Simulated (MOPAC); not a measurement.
## SrHfN₂: one setting at a time in MOPAC

Simulated with MOPAC 23.2.5. This is a test of settings. The cell was built from a prototype and was relaxed with r2SCAN in plane waves (unnamed code). It may be hypothetical. All runs are without spin polarisation.

The symmetry is R-3m (No. 166, trigonal); a = 3.341 Å, c = 17.711 Å in the conventional setting, 14.27 Å³ an atom. Sr is surrounded by 6 N at 2.63 Å; Hf is surrounded by 6 N at 2.26 Å; N is surrounded by 3 Hf at 2.26 Å and 3 Sr at 2.63 Å.

The base run uses PM7 on a cluster of 108 atoms.

```
PM7 1SCF GRADIENTS AUX(PRECISION=6) THREADS=1
crystal as a cluster of 3x3x1 conventional cells

Sr 1.670599 1 0.964521 1 5.903752 1
Hf -0.000000 1 0.000000 1 8.855628 1
N -0.000000 1 0.000000 1 4.123229 1
N 0.000000 1 0.000000 1 13.588028 1
Sr -0.000000 1 3.858084 1 5.903752 1
Hf -1.670599 1 2.893563 1 8.855628 1
N -1.670599 1 2.893563 1 4.123229 1
N -1.670599 1 2.893563 1 13.588028 1
Sr -1.670599 1 6.751647 1 5.903752 1
Hf -3.341199 1 5.787126 1 8.855628 1
N -3.341199 1 5.787126 1 4.123229 1
N -3.341199 1 5.787126 1 13.588028 1
Sr 5.011798 1 0.964521 1 5.903752 1
Hf 3.341199 1 0.000000 1 8.855628 1
N 3.341199 1 0.000000 1 4.123229 1
N 3.341199 1 0.000000 1 13.588028 1
Sr 3.341199 1 3.858084 1 5.903752 1
Hf 1.670599 1 2.893563 1 8.855628 1
N 1.670599 1 2.893563 1 4.123229 1
N 1.670599 1 2.893563 1 13.588028 1
Sr 3.341199 1 1.929042 1 11.807505 1
Hf 1.670599 1 0.964521 1 14.759381 1
N 1.670599 1 0.964521 1 10.026981 1
[... 71 lines left out ...]
N 6.682398 1 1.929042 1 15.930733 1
N 6.682398 1 1.929042 1 7.684276 1
Sr -3.341199 1 7.716169 1 11.807505 1
Hf 5.011798 1 6.751647 1 14.759381 1
N 5.011798 1 6.751647 1 10.026981 1
N 5.011798 1 6.751647 1 1.780524 1
Sr -3.341199 1 5.787126 1 -0.000000 1
Hf 5.011798 1 4.822605 1 2.951876 1
N 5.011798 1 4.822605 1 15.930733 1
N 5.011798 1 4.822605 1 7.684276 1
Sr 5.011798 1 8.680690 1 -0.000000 1
Hf 3.341199 1 7.716169 1 2.951876 1
N 3.341199 1 7.716169 1 15.930733 1
N 3.341199 1 7.716169 1 7.684276 1
Tv 10.023597 1 0.000000 1 0.000000 1
Tv -5.011798 1 8.680690 1 -0.000000 1
Tv 0.000000 1 0.000000 1 17.711257 1
```

Command: `mopac run.mop`. It took 36 s on 1 thread of Arm Neoverse V2 (shared host), peak memory 0.073 GiB.

It converged with a gap of 4.97 eV. MOPAC's gap is a Hartree-Fock orbital gap, usually far wider than a measured one, and its energy is the heat of formation.

Each further run moved one setting: method (Hamiltonian); CUTOFP (reach of the lattice sums in Å); SCFCRT (SCF criterion); cluster (size of the cluster in conventional cells). Changes are from the base run, which isn't itself converged in every setting; energies of another Hamiltonian, functional, basis or charge aren't compared.

| setting | how it ended | gap change (eV) | energy change (meV/atom) | time (s) |
| --- | --- | --- | --- | --- |
| method = PM6-ORG | refused | – | – | 0.04 |
| method = RM1 | refused | – | – | 0.04 |
| method = MNDO | refused | – | – | 0.04 |
| CUTOFP = 40 | refused | – | – | 0.04 |
| SCFCRT = 1e-2 (poor on purpose) | converged | -0.01 | 0.3 | 30 |
| cluster = 1x1x1 (poor on purpose) | refused | – | – | 0.04 |

With method = PM6-ORG nothing was computed: the Hamiltonian has no parameters for an element here. With method = RM1 nothing was computed: the Hamiltonian has no parameters for an element here. With method = MNDO nothing was computed: the Hamiltonian has no parameters for an element here. SCFCRT = 1e-2 changes nothing that matters here. With cluster = 1x1x1 nothing was computed: the program stopped at its input check.

The end of the log, shortened, for method = PM6-ORG:

```
    T3 =     0.0000000      0.0000000     17.7112570
          CARTESIAN COORDINATES
    NO.       ATOM           X           Y           Z
          DATA ARE NOT AVAILABLE FOR ELEMENT NO. 38
          DATA ARE NOT AVAILABLE FOR ELEMENT NO. 72
          Parameters for some elements are missing
           Empirical Formula: N54 Sr27 Hf27  =   108 atoms
 *     Error and normal termination messages reported in this calculation     *
 * Parameters for some elements are missing                                   *
 * JOB ENDED NORMALLY                                                         *
 TOTAL JOB TIME:             0.00 SECONDS
 == MOPAC DONE ==
```

No spin-orbit coupling is included; it can move band edges with weight on the heavy atoms by tenths of an eV.
